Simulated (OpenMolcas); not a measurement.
# BeH2 (beryllium dihydride), step by step

Aim: a single-point energy (HF/STO-3G), then a single-point energy (CASSCF(2,2)/STO-3G), then the energy (CASPT2(2,2)/STO-3G), then a single-point energy (SC-NEVPT2(2,2)/STO-3G), then the energy (MRCI(2,2)/STO-3G) of BeH2 (beryllium dihydride). 

The results are computed with OpenMolcas 26.06.

1 further run of the same task is left out (set aside as unsound or not needed).

## Step 1: The system as given

BeH2: 3 atoms, total charge 0, spin state singlet. As SMILES, `[BeH2]`. The Be1–H3 distance was set to 1.919 Å, away from the relaxed value. At this shape a bond of the SMILES string is far longer than usual.

Bond lengths: Be1–H2 1.279 Å.

## Step 2: The energy at HF/STO-3G (run 1)

geom.xyz reads:

```xyz
3

Be     0.356532     0.470449     0.247375
H      1.066542     1.412929     0.740665
H     -0.711220    -0.941840    -0.493870
```

step1.inp reads:

```
&GATEWAY
  BASLIB=$CurrDir
  COORD=geom.xyz
  BASIS=STO-3G
  GROUP=NoSym

&SEWARD

&SCF
  PRORBITALS=1 1
```

The basis set STO-3G is read from a file made from the Basis Set Exchange's data (not shown).

Run with:

```bash
$ export MOLCAS_MEM=1860
$ pymolcas step1.inp > step1.log
```

Log:

```text
--- Start Module: gateway ---
[...]
--- Stop Module: gateway /rc=_RC_ALL_IS_WELL_ ---
--- Start Module: seward ---
[...]
      Basis functions            7
--- Stop Module: seward /rc=_RC_ALL_IS_WELL_ ---
[...]
--- Start Module: scf ---
[...]
       Convergence after   7 Iterations
[...]
::    Total SCF energy                                -15.4728845103
[...]
      Total spin, S                                     0.0000000000
[...]
      Total electronic charge=    6.000000
      Total            charge=   -0.000000
[...]
      Dipole Moment (debye):
      Origin of the operator (angstrom)=    0.3238    0.4275    0.2247
                   X=  1.3244E-01               Y=  1.6947E-01               Z=  9.1278E-02           Total=  2.3365E-01
      Quadrupole Moment (debye*angstrom):
[...]
--- Stop Module: scf /rc=_RC_ALL_IS_WELL_ ---
[...]
```

Wall time 2.6 s (1 thread of AMD EPYC 7R43 (Zen 3), shared host); peak memory 0.37 GiB.

## Step 3: The energy at CASSCF(2,2)/STO-3G (run 2)

geom.xyz is that of step 2.

step2.input reads:

```
>>> EXPORT MOLCAS_PRINT=2
&GATEWAY
BasLib=$CurrDir
Coord=geom.xyz
Basis=STO-3G
Group=NoSym
&SEWARD
&RASSCF
FileOrb=$CurrDir/step1.ScfOrb
Spin=1
Nactel=2 0 0
Inactive=2
Ras2=2
OrbListing=Nothing
OrbAppear=Compact
```

The basis set STO-3G is read from a file made from the Basis Set Exchange's data (not shown).

Run with:

```bash
$ export MOLCAS_MEM=1860
$ pymolcas step2.input > step2.log
```

Log:

```text
--- Start Module: gateway ---
[...]
--- Stop Module: gateway /rc=_RC_ALL_IS_WELL_ ---
--- Start Module: seward ---
[...]
      Basis functions            7
--- Stop Module: seward /rc=_RC_ALL_IS_WELL_ ---
[...]
--- Start Module: rasscf ---
[...]
      Number of active orbitals                  2
[...]
      Spin quantum number                      0.0
[...]
      Active orbitals                            2
[...]
      Number of CSFs                             3
[...]
      Number of root(s) required                 1
[...]
      Convergence after 29 iterations
[...]
      printout of CI-coefficients larger than  0.05 for root  1
      energy=     -15.486526
      conf/sym  11     Coeff  Weight
             1  20   0.99514 0.99031
             3  02  -0.09843 0.00969
      Natural orbitals and occupation numbers for root  1
      sym 1:   1.980622   0.019378
      ************************************************************************************************************************
      *                                                    Final results                                                     *
[...]
::    RASSCF root number  1 Total energy:    -15.48652555
[...]
      Total electronic charge=    6.000000
      Total            charge=   -0.000000
[...]
      Dipole Moment (debye):
      Origin of the operator (angstrom)=    0.3238    0.4275    0.2247
                   X=  1.5364E-01               Y=  1.9784E-01               Z=  1.0603E-01           Total=  2.7201E-01
      Quadrupole Moment (debye*angstrom):
[...]
--- Stop Module: rasscf /rc=_RC_ALL_IS_WELL_ ---
[...]
```

Wall time 3.6 s (1 thread of AMD EPYC 7R43 (Zen 3), shared host); peak memory 0.37 GiB.

## Step 4: A single-point energy at CASPT2(2,2)/STO-3G (run 3)

geom.xyz is that of step 3.

step3.input reads:

```
* BeH2 CASPT2

&GATEWAY
 BasLib = $CurrDir
 Coord = geom.xyz
 Basis = STO-3G
 Group = NoSym

&SEWARD

&RASSCF
 FileOrb = $CurrDir/step2.RasOrb
 Spin = 1
 Nactel = 2 0 0
 Inactive = 2
 Ras2 = 2
 OrbListing = Nothing
 OrbAppear = Compact

&CASPT2
 Imaginary = 0.1
 Frozen = 0
```

The basis set STO-3G is read from a file made from the Basis Set Exchange's data (not shown).

Run with:

```bash
$ export MOLCAS_MEM=1860
$ pymolcas step3.input > step3.log
```

Log:

```text
--- Start Module: gateway ---
[...]
--- Stop Module: gateway /rc=_RC_ALL_IS_WELL_ ---
[...]
      Basis functions            7
[...]
--- Start Module: rasscf ---
[...]
      Number of active orbitals                  2
[...]
      Spin quantum number                      0.0
[...]
      Active orbitals                            2
[...]
      Number of CSFs                             3
[...]
      Number of root(s) required                 1
[...]
      Convergence after  4 iterations
[...]
      printout of CI-coefficients larger than  0.05 for root  1
      energy=     -15.486526
      conf/sym  11     Coeff  Weight
             1  20   0.99514 0.99031
             3  02  -0.09843 0.00969
      Natural orbitals and occupation numbers for root  1
      sym 1:   1.980622   0.019378
      ************************************************************************************************************************
      *                                                    Final results                                                     *
[...]
::    RASSCF root number  1 Total energy:    -15.48652555
[...]
      Total electronic charge=    6.000000
      Total            charge=   -0.000000
[...]
      Dipole Moment (debye):
      Origin of the operator (angstrom)=    0.3238    0.4275    0.2247
                   X=  1.5366E-01               Y=  1.9782E-01               Z=  1.0604E-01           Total=  2.7201E-01
      Quadrupole Moment (debye*angstrom):
[...]
--- Stop Module: rasscf /rc=_RC_ALL_IS_WELL_ ---
--- Start Module: caspt2 ---
[...]
 ###    WARNING: User changed nr of frozen orbitals.                         ###
 ###############################################################################
[...]
      E2 (Variational):          -0.0245866910
      Total energy:             -15.5111122370
[...]
      Reference weight:           0.98212
[...]
::    CASPT2 Root  1     Total energy:    -15.51111224
[...]
--- Stop Module: caspt2 /rc=_RC_ALL_IS_WELL_ ---
[...]
```

It took 3.3 s on 1 thread of AMD EPYC 7R43 (Zen 3), shared host; peak memory 0.37 GiB.

## Step 5: A single-point energy at SC-NEVPT2(2,2)/STO-3G (run 4)

geom.xyz is that of step 4.

step4.inp reads:

```
&GATEWAY
 BasLib=$CurrDir
 Coord=geom.xyz
 Basis=STO-3G
 Group=NoSym

&SEWARD

&RASSCF
 FileOrb=$CurrDir/step2.RasOrb
 Spin=1
 Nactel=2 0 0
 Inactive=2
 Ras2=2
 OrbListing=Nothing
 OrbAppear=Compact

&CASPT2
 SC-NEVPT2
 Frozen=0
```

The basis set STO-3G is read from a file made from the Basis Set Exchange's data (not shown).

Run with:

```bash
$ export MOLCAS_MEM=1860
$ pymolcas step4.inp > step4.log
```

Log:

```text
--- Start Module: gateway ---
[...]
--- Stop Module: gateway /rc=_RC_ALL_IS_WELL_ ---
[...]
      Basis functions            7
[...]
--- Start Module: rasscf ---
[...]
      Number of active orbitals                  2
[...]
      Spin quantum number                      0.0
[...]
      Active orbitals                            2
[...]
      Number of CSFs                             3
[...]
      Number of root(s) required                 1
[...]
      Convergence after  4 iterations
[...]
      printout of CI-coefficients larger than  0.05 for root  1
      energy=     -15.486526
      conf/sym  11     Coeff  Weight
             1  20   0.99514 0.99031
             3  02  -0.09843 0.00969
      Natural orbitals and occupation numbers for root  1
      sym 1:   1.980622   0.019378
      ************************************************************************************************************************
      *                                                    Final results                                                     *
[...]
::    RASSCF root number  1 Total energy:    -15.48652555
[...]
      Total electronic charge=    6.000000
      Total            charge=   -0.000000
[...]
      Dipole Moment (debye):
      Origin of the operator (angstrom)=    0.3238    0.4275    0.2247
                   X=  1.5366E-01               Y=  1.9782E-01               Z=  1.0604E-01           Total=  2.7201E-01
      Quadrupole Moment (debye*angstrom):
[...]
--- Stop Module: rasscf /rc=_RC_ALL_IS_WELL_ ---
--- Start Module: caspt2 ---
[...]
 ###    WARNING: User changed nr of frozen orbitals.                         ###
 ###############################################################################
[...]
      E2 (Variational):          -0.0214031279
[...]
      E2 (Variational):          -0.0213990774
      Total energy:             -15.5079246234
[...]
      Reference weight:           0.98636
[...]
::    SC-NEVPT2 Root  1     Total energy:    -15.50792462
[...]
--- Stop Module: caspt2 /rc=_RC_ALL_IS_WELL_ ---
[...]
```

It took 3 s on 1 thread of AMD EPYC 7R43 (Zen 3), shared host; peak memory 0.36 GiB.

## Step 6: The energy at MRCI(2,2)/STO-3G (run 5)

geom.xyz is that of step 5.

step5.input reads:

```
* BeH2 MRCI
>>> EXPORT MOLCAS_PRINT=2

&GATEWAY
 BasLib
 $CurrDir
 Coord
 geom.xyz
 Basis
 STO-3G
 Group
 NoSym

&SEWARD

&RASSCF
 FileOrb
 $CurrDir/step2.RasOrb
 Spin
 1
 Nactel
 2 0 0
 Inactive
 2
 Ras2
 2
 OrbListing
 Nothing
 OrbAppear
 Compact

&MOTRA
 LumOrb
 Frozen
 0

&GUGA
 Electrons
 6
 Spin
 1
 Inactive
 2
 Active
 2
 CIAll
 1

&MRCI
 SDCI
```

The basis set STO-3G is read from a file made from the Basis Set Exchange's data (not shown).

Run with:

```bash
$ export MOLCAS_MEM=1860
$ pymolcas step5.input > step5.log
```

Log:

```text
--- Start Module: gateway ---
[...]
--- Stop Module: gateway /rc=_RC_ALL_IS_WELL_ ---
[...]
      Basis functions            7
[...]
      Number of active orbitals                  2
[...]
      Spin quantum number                      0.0
[...]
      Active orbitals                            2
[...]
      Number of CSFs                             3
[...]
      Number of root(s) required                 1
[...]
      Convergence after  4 iterations
[...]
      printout of CI-coefficients larger than  0.05 for root  1
      energy=     -15.486526
      conf/sym  11     Coeff  Weight
             1  20   0.99514 0.99031
             3  02  -0.09843 0.00969
      Natural orbitals and occupation numbers for root  1
      sym 1:   1.980622   0.019378
      ************************************************************************************************************************
      *                                                    Final results                                                     *
[...]
::    RASSCF root number  1 Total energy:    -15.48652555
[...]
      Dipole Moment (debye):
      Origin of the operator (angstrom)=    0.3238    0.4275    0.2247
                   X=  1.5366E-01               Y=  1.9782E-01               Z=  1.0604E-01           Total=  2.7201E-01
      Quadrupole Moment (debye*angstrom):
[...]
      *** WARNING: Default frozen orbitals is overwritten by user input.
      *** Default values:   1
[...]
--- Start Module: guga ---
[...]
--- Stop Module: guga /rc=_RC_ALL_IS_WELL_ ---
--- Start Module: mrci ---
[...]
       (But an ACPF correction will be computed)
       USE THE DEFAULT ACPF G-VALUE GFAC=  0.33333333333333331
[...]
                      CI ENERGY:   -15.52871021
[...]
                ACPF CORRECTION:    -0.00156929
[...]
      Total electronic charge=    6.000000
      Total            charge=   -0.000000
[...]
     ACPF CORRECTION:     -0.00156929
[...]
  CI State   1     Total energy:    -15.52871021     QDav:     -0.00239854     QACPF:     -0.00156929
[...]
--- Stop Module: mrci /rc=_RC_ALL_IS_WELL_ ---
[...]
```

Run time: 3.3 s. Hardware: 1 thread of AMD EPYC 7R43 (Zen 3), shared host; peak memory 0.37 GiB.

## Step 7: Results

| quantity | value |
| --- | --- |
| run 1, HF/STO-3G: total energy | -15.47288 Eh |
| run 1, HF/STO-3G: dipole moment | 0.23 D |
| run 1, HF/STO-3G: HOMO energy | -8.98 eV |
| run 1, HF/STO-3G: LUMO energy | 5.69 eV |
| run 1, HF/STO-3G: HOMO–LUMO gap | 14.66 eV |
| run 2, CASSCF(2,2)/STO-3G | no result (a known fault or a wrong state: its values are left out) |
| run 3, CASPT2(2,2)/STO-3G | no result (a known fault or a wrong state: its values are left out) |
| run 4, SC-NEVPT2(2,2)/STO-3G | no result (a known fault or a wrong state: its values are left out) |
| run 5, MRCI(2,2)/STO-3G | no result (a known fault or a wrong state: its values are left out) |

What this shows: Mulliken charges (run 1, HF/STO-3G) run from -0.05 on H3 to +0.10 on Be1; they depend strongly on the basis. 4 of the 5 runs ended normally but are set aside, since settings or state are in doubt.
